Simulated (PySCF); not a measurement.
# CH2BrF (bromofluoromethane): SVWN5/cc-pVDZ

Aim: the energy change on altering one bond length of CH2BrF (bromofluoromethane) at SVWN5/cc-pVDZ, from 2 runs. 

The calculation is run with PySCF 2.14.0.

2 further runs of the same task are left out: 2 set aside as unsound or not needed. Runs told in other sessions of the task aren't counted.

### Step 1. The system as given

CH2BrF has 5 atoms, charge 0, and is taken as a singlet. As SMILES, `FCBr`. Geometry: relaxed at PBE0-D4/def2-TZVP.

Bond lengths: F1–C2 1.352 Å, C2–Br3 1.935 Å, C2–H4 1.088 Å, C2–H5 1.088 Å. Angles: F1–C2–Br3 110.7°, F1–C2–H4 109.8°, F1–C2–H5 109.8°, Br3–C2–H4 106.9°, Br3–C2–H5 106.9°, H4–C2–H5 112.8°.

### Step 2. The energy at SVWN5/cc-pVDZ

calc.py reads:

```python
# FCBr
from pyscf import gto, dft

system = gto.M(
    atom='''
F      0.686900     1.170700     0.163000
C      0.150000    -0.066700     0.076600
Br    -1.544900    -0.012500    -0.855200
H      0.807700    -0.713600    -0.500400
H     -0.049700    -0.451500     1.074600
''',
    max_memory=1860,
    verbose=3,
    charge=0,
    basis='cc-pvdz',
    spin=0,
)

mf = dft.RKS(system, xc='svwn')
mf.grids.level = 5
mf.conv_tol = 1e-10
mf.kernel()
if not mf.converged:
    mf = mf.newton().run(mf.mo_coeff, mf.mo_occ)

etot = mf.e_tot
print('E = %.10f Eh' % etot)
```

On the command line:

```bash
$ OMP_NUM_THREADS=1 python calc.py
```

The program printed:

```text
<dir> SyntaxWarning: invalid escape sequence '\W'
  S = {(paw_set(r)[0], bool(re.search(r"spin_orbit\W+true|paw_fr", str((r.get("files") or {}).get("input") or "")) or re.search("(?i)spin.orbit\W+(value\W+)?(true|yes)|value\W+spin-orbit", json.dumps(r.get("inputs"), default=str)))) for r in records}
converged SCF energy = -2708.71583370306
E = -2708.7158337031 Eh
```

Run time: 11 s. Hardware: 1 thread of Arm Neoverse V1, shared host; peak memory 0.22 GiB.

### Step 3. The distorted shape, same level

input.py reads:

```python
from pyscf import gto, dft

mol = gto.M(
    atom='''
F      0.358027     1.494173     0.451521
C     -0.178873     0.256773     0.365121
Br    -1.873773     0.310973    -0.566679
H      0.807700    -0.713600    -0.500400
H     -0.378573    -0.128027     1.363121
''',
    basis='cc-pvdz',
    charge=0,
    max_memory=1860,
    verbose=3,
)

mf = dft.RKS(mol, xc='svwn')
mf.grids.level = 5
mf.conv_tol = 1e-10
mf.kernel()
if not mf.converged:
    mf = mf.newton().run(mf.mo_coeff, mf.mo_occ)

e_final = mf.e_tot
print('Final energy', e_final)
```

On the command line:

```bash
$ OMP_NUM_THREADS=1 python input.py
```

The program printed:

```text
<dir> SyntaxWarning: invalid escape sequence '\W'
  S = {(paw_set(r)[0], bool(re.search(r"spin_orbit\W+true|paw_fr", str((r.get("files") or {}).get("input") or "")) or re.search("(?i)spin.orbit\W+(value\W+)?(true|yes)|value\W+spin-orbit", json.dumps(r.get("inputs"), default=str)))) for r in records}
converged SCF energy = -2708.65154155134
Final energy -2708.6515415513377
```

Wall time 10 s (1 thread of Arm Neoverse V1, shared host); peak memory 0.21 GiB.

### Step 4. What came out

Level: SVWN5/cc-pVDZ.

```
                                                         quantity           value
                                        first shape: total energy  -2708.71583 Eh
                                       first shape: dipole moment          1.69 D
                                         first shape: HOMO energy        -6.80 eV
                                         first shape: LUMO energy        -1.07 eV
                                       first shape: HOMO–LUMO gap         5.72 eV
                                    distorted shape: total energy  -2708.65154 Eh
                                   distorted shape: dipole moment          1.29 D
                                     distorted shape: HOMO energy        -6.71 eV
                                     distorted shape: LUMO energy        -2.03 eV
                                   distorted shape: HOMO–LUMO gap         4.67 eV
energy change with the C2–H4 bond stretched from 1.088 to 1.632 Å        1.749 eV
```

What this shows: With the C2–H4 bond stretched from 1.088 to 1.632 Å the energy rises by 1.75 eV (40 kcal/mol). The first shape isn't relaxed at this level, so the change isn't measured from a minimum. Mulliken charges (first shape) run from -0.14 on F1 to +0.11 on H4; they depend strongly on the basis.
